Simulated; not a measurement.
# CH3NS (thioformamide) at SVWN5/aug-cc-pVDZ

Aim: the electronic atomisation energy of CH3NS (thioformamide) at SVWN5/aug-cc-pVDZ, from 5 runs. 

Program for the calculation: unnamed code.

68 further runs of the same task are left out: 68 set aside as unsound or not needed.

**1. The molecule**

CH3NS has 6 atoms, charge 0, and is taken as a singlet. As SMILES, `NC=S`. The shape is that of a PBE0-D4/def2-TZVP optimisation. This is one conformer, not always the lowest.

Bond lengths: N1–C2 1.334 Å, C2–S3 1.630 Å, N1–H4 1.007 Å, N1–H5 1.005 Å, C2–H6 1.092 Å. Angles: N1–C2–S3 126.0°, N1–C2–H6 112.7°, S3–C2–H6 121.3°, C2–N1–H4 119.2°, C2–N1–H5 121.6°, H4–N1–H5 119.2°.

**2. The energy at SVWN5/aug-cc-pVDZ**

File job.yaml:

```yaml
crystal:
  periodic: [false, false, false]
  atoms:
    - {symbol: "N", position_ang: [-0.636300, -0.048520, -0.353380]}
    - {symbol: C, position_ang: [0.513110, 0.141070, 0.297200]}
    - {symbol: S, position_ang: [1.569440, -1.020450, 0.735440]}
    - {symbol: H, position_ang: [-0.905950, -0.983900, -0.612500]}
    - {symbol: H, position_ang: [-1.239950, 0.718840, -0.591650]}
    - {symbol: H, position_ang: [0.699650, 1.192950, 0.524900]}
basis:
  gaussian: {orbitals: aug-cc-pVDZ}
output: {orbitals: {seedname: orbitals}}
hamiltonian: {xc: {name: SVWN5}}
accuracy: high
```

Started as:

```console
$ dft run job.yaml --threads 1 --pin off --max-ram 3480MiB --events-out events.jsonl --progress --plain --runs-dir runs
```

Standard output:

```text
Warning: RAYON_NUM_THREADS=1 ignored (pool sized by the plan → 1); use --threads N
Functional definition: SVWN5
  name "SVWN5"
  exchange = slater_x
  correlation = vwn5_c
1971 factors; integrals over basis functions are off by at most 3.6e-9 eV
mean field evaluation 1: about -13338.1698 eV, gradient 7.9e1 eV
mean field evaluation 2: about -13283.5688 eV, gradient 1.6e2 eV
mean field evaluation 4: about -13351.0729 eV, gradient 2.1e1 eV
mean field evaluation 8: about -13352.3185 eV, gradient 7.5e-2 eV
mean field evaluation 16: about -13352.3205 eV, gradient 1.2e-5 eV
mean field -13352.32053321 eV, -490.6887290676 hartree, gradient 7.4e-8 eV, S^2 0.000000; 0 other end points of the search recorded, 0 dependent functions left out
reference -13352.32053799 eV, -490.6887292432 hartree; 16, 16 occupied and 84, 84 virtual orbitals, 1971 factors
Total energy: -13352.32053799 eV, -490.6887292432 hartree
```

Run time: 3.6 s. Hardware: 1 thread of Arm Neoverse V2, shared host; peak memory 0.24 GiB.

**3. The C atom, same level**

File molecule.yaml:

```yaml
crystal:
  periodic: [false, false, false]
  atoms:
    - symbol: C
      position_ang: [0.000000, 0.000000, 0.000000]
basis:
  gaussian:
    orbitals: aug-cc-pVDZ
magnetization:
  spin_polarized: true
  initial_magnetization: 2
hamiltonian:
  xc: {name: SVWN5}
accuracy: high
```

Run the same way, it converges to -37.46043 Eh (log not shown).

**4. The H atom at the same level**

File job.yaml:

```yaml
crystal:
  periodic: [false, false, false]
  atoms:
    - {symbol: H, position_ang: [0.000000, 0.000000, 0.000000]}
basis:
  gaussian:
    orbitals: aug-cc-pVDZ
accuracy: high
hamiltonian:
  xc: {name: SVWN5}
magnetization:
  spin_polarized: true
  initial_magnetization: 1
```

Started as:

```console
$ dft run job.yaml --threads 1 --pin off --max-ram 3480MiB --events-out events.jsonl --progress --plain --runs-dir runs
```

Standard output:

```text
Warning: RAYON_NUM_THREADS=1 ignored (pool sized by the plan → 1); use --threads N
Functional definition: SVWN5
  name "SVWN5"
  exchange = slater_x
  correlation = vwn5_c
42 factors; integrals over basis functions are off by at most 4.4e-8 eV
mean field evaluation 1: about -13.0043 eV, gradient 4.9e-1 eV
mean field evaluation 2: about -13.0078 eV, gradient 6.0e-2 eV
mean field evaluation 4: about -13.0073 eV, gradient 1.2e-3 eV
mean field evaluation 8: about -13.0073 eV, gradient 2.7e-9 eV
mean field -13.00731033 eV, -0.4780098378 hartree, gradient 9.2e-8 eV, S^2 0.750000; 0 other end points of the search recorded, 0 dependent functions left out
reference -13.00731442 eV, -0.4780099883 hartree; 1, 0 occupied and 8, 9 virtual orbitals, 42 factors
Total energy: -13.00731442 eV, -0.4780099883 hartree
```

Wall time 0.1 s (1 thread of Arm Neoverse V2, shared host).

**5. The N atom**

File molecule.yaml:

```yaml
basis:
  gaussian:
    orbitals: aug-cc-pVDZ
crystal:
  periodic: [false, false, false]
  atoms:
    - symbol: "N"
      position_ang: [0.000000, 0.000000, 0.000000]
accuracy: high
hamiltonian:
  xc: {name: SVWN5}
magnetization:
  spin_polarized: true
  initial_magnetization: 3
```

Run the same way, it converges to -54.12066 Eh (log not shown).

**6. The S atom, same level**

File input.yaml:

```yaml
basis:
  gaussian: {orbitals: aug-cc-pVDZ}
crystal:
  periodic: [false, false, false]
  atoms:
    - {symbol: S, position_ang: [0.000000, 0.000000, 0.000000]}
accuracy: high
hamiltonian: {xc: {name: SVWN5}}
magnetization: {spin_polarized: true, initial_magnetization: 2}
```

Run the same way, it converges to -396.71960 Eh (log not shown).

**7. Outcome**

At SVWN5/aug-cc-pVDZ:

| quantity | value |
| --- | --- |
| molecule: total energy | -490.68873 Eh |
| molecule: HOMO energy | -5.24 eV |
| molecule: LUMO energy | -2.20 eV |
| molecule: HOMO–LUMO gap | 3.04 eV |
| C atom: total energy | -37.46043 Eh |
| C atom: ⟨S²⟩ | 2.002 |
| H atom: total energy | -0.47801 Eh |
| H atom: ⟨S²⟩ | 0.750 |
| N atom: total energy | -54.12066 Eh |
| N atom: ⟨S²⟩ | 3.753 |
| S atom: total energy | -396.71960 Eh |
| S atom: ⟨S²⟩ | 2.002 |
| electronic atomisation energy | 25.960 eV |

In words: Taking the molecule apart into free atoms costs 25.96 eV (2505 kJ/mol), before zero-point energy and without spin-orbit coupling.
